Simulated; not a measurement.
**CH₃FMoO₂: reading failed and doubtful runs**

Aim: try 2 inputs for CH₃FMoO₂ as typed, read how each ends, and find what has to change.

Method: the settings change from run to run; program: unnamed code, Gaussian basis.

1 further run of the same task is left out (for a known fault of the program).

**1. The geometry**

The geometry comes from an earlier relaxation with PBE0-D4 in a triple-zeta def2 set; it is a stationary point, not always the lowest conformer. Mo takes a core potential in def2 sets; no spin-orbit term is included.

SMILES `[CH3][Mo](=[O])(=[O])[F]`, 8 atoms, charge 0, spin multiplicity 1.

Atoms are counted from 1 here; the program's logs count them from 0.

Bond lengths: C1–Mo2 2.092 Å, C1–H6 1.092 Å, C1–H7 1.094 Å, C1–H8 1.094 Å, Mo2–O3 1.670 Å, Mo2–O4 1.670 Å, Mo2–F5 1.845 Å. Angles: Mo2–C1–H6 110.7°, Mo2–C1–H7 108.7°, Mo2–C1–H8 108.6°, H6–C1–H7 109.3°, H6–C1–H8 109.3°, H7–C1–H8 110.2°, C1–Mo2–O3 105.5°, C1–Mo2–O4 105.5°, C1–Mo2–F5 109.9°, O3–Mo2–O4 108.3°, O3–Mo2–F5 113.5°, O4–Mo2–F5 113.5°.

**2. Input 1**

Contents of in.yaml:

```yaml
crystal:
  periodic: [false, false, false]
  atoms:
    - {symbol: C, position_ang: [-1.054974, 0.032646, 0.200604]}
    - {symbol: Mo, position_ang: [0.752811, 0.115380, -0.336226]}
    - {symbol: O, position_ang: [1.835621, -1.182088, 0.635463]}
    - {symbol: O, position_ang: [0.884292, -0.317860, -2.153375]}
    - {symbol: F, position_ang: [1.429091, 1.827115, 0.019506]}
    - {symbol: H, position_ang: [-1.625965, -1.016636, 0.234109]}
    - {symbol: H, position_ang: [-0.826471, 0.259066, 1.267962]}
    - {symbol: H, position_ang: [-1.405971, 0.492678, -0.069362]}
basis:
  gaussian: {orbitals: def2-mTZVP, nuclear_model: gaussian}
magnetization: {spin_polarized: true, initial_magnetization: 1}
hamiltonian: {xc: {name: B3LYP}, dispersion: d3bj}
output: {forces: true}
```

On the command line:

```console
$ dft run in.yaml --threads 4 --pin off --events-out ev --progress --plain --max-ram 10444MiB
```

The program printed:

```text
Error: a molecule whose nuclei and cores have a total charge of 48 cannot have a net charge of 0 together with 1 unpaired electrons
```

Run time: 0.05 s. Hardware: 4 threads of Arm Neoverse V1, shared host.

Diagnosis: The program refused the input. The number of unpaired electrons doesn't fit the electron count. Its coordinates are also moved off the relaxed structure. To mend it, make charge and initial_magnetization agree: an even electron count takes an even number of unpaired electrons.

**3. Input 2**

Contents of in.yaml:

```yaml
crystal:
  periodic: [true, true, true]
  atoms:
    - {symbol: C, position_ang: [-1.012132, -0.026722, 0.394839]}
    - {symbol: Mo, position_ang: [0.934363, 0.007941, -0.369857]}
    - {symbol: O, position_ang: [1.754768, -1.196035, 0.445625]}
    - {symbol: O, position_ang: [0.792826, -0.445584, -1.970446]}
    - {symbol: F, position_ang: [1.668832, 1.685492, -0.141400]}
    - {symbol: H, position_ang: [-1.461406, -1.012753, 0.263293]}
    - {symbol: H, position_ang: [-0.974183, 0.213565, 1.461182]}
    - {symbol: H, position_ang: [-1.610769, 0.716897, -0.139036]}
basis:
  gaussian: {orbitals: x2c-TZVPPall}
total_charge: 1
magnetization: {spin_polarized: true, initial_magnetization: 1}
hamiltonian: {xc: {name: BLYP}}
output: {forces: true}
```

Launched as before.

The program printed:

```text
Error: YAML parse error: error: line 2 column 3: crystal: missing field `lattice` (a structure is typed as `lattice` and `atoms`, a molecule's as `atoms` in Å alone, or read from a run's directory, `checkpoint`)
 --> <input>:2:3
  |
1 | crystal:
2 |   periodic: [true, true, true]
  |   ^ crystal: missing field `lattice` (a structure is typed as `lattice` and `atoms`, a molecule's as `atoms` in Å alone, or read from a run's directory, `checkpoint`)
3 |   atoms:
4 |     - {symbol: C, position_ang: [-1.012132, -0.026722, 0.394839]}
  |
```

Wall time 0.05 s (4 threads of Arm Neoverse V1, shared host).

What is wrong: The program refused the input. The molecule is marked periodic without a cell. It also asks for charge 1 and multiplicity 2, another species or state than the molecule above. Fix: set periodic to false, or give a lattice, and set charge and spin to those of the species named.

**4. Summary**

```
input              level    ended                                                            cause    time
    1   B3LYP/def2-mTZVP  refused  the number of unpaired electrons doesn't fit the electron count  0.05 s
    2  BLYP/x2c-TZVPPall  refused                   the molecule is marked periodic without a cell  0.05 s
```

2 refused. A refusal costs next to no computing time.
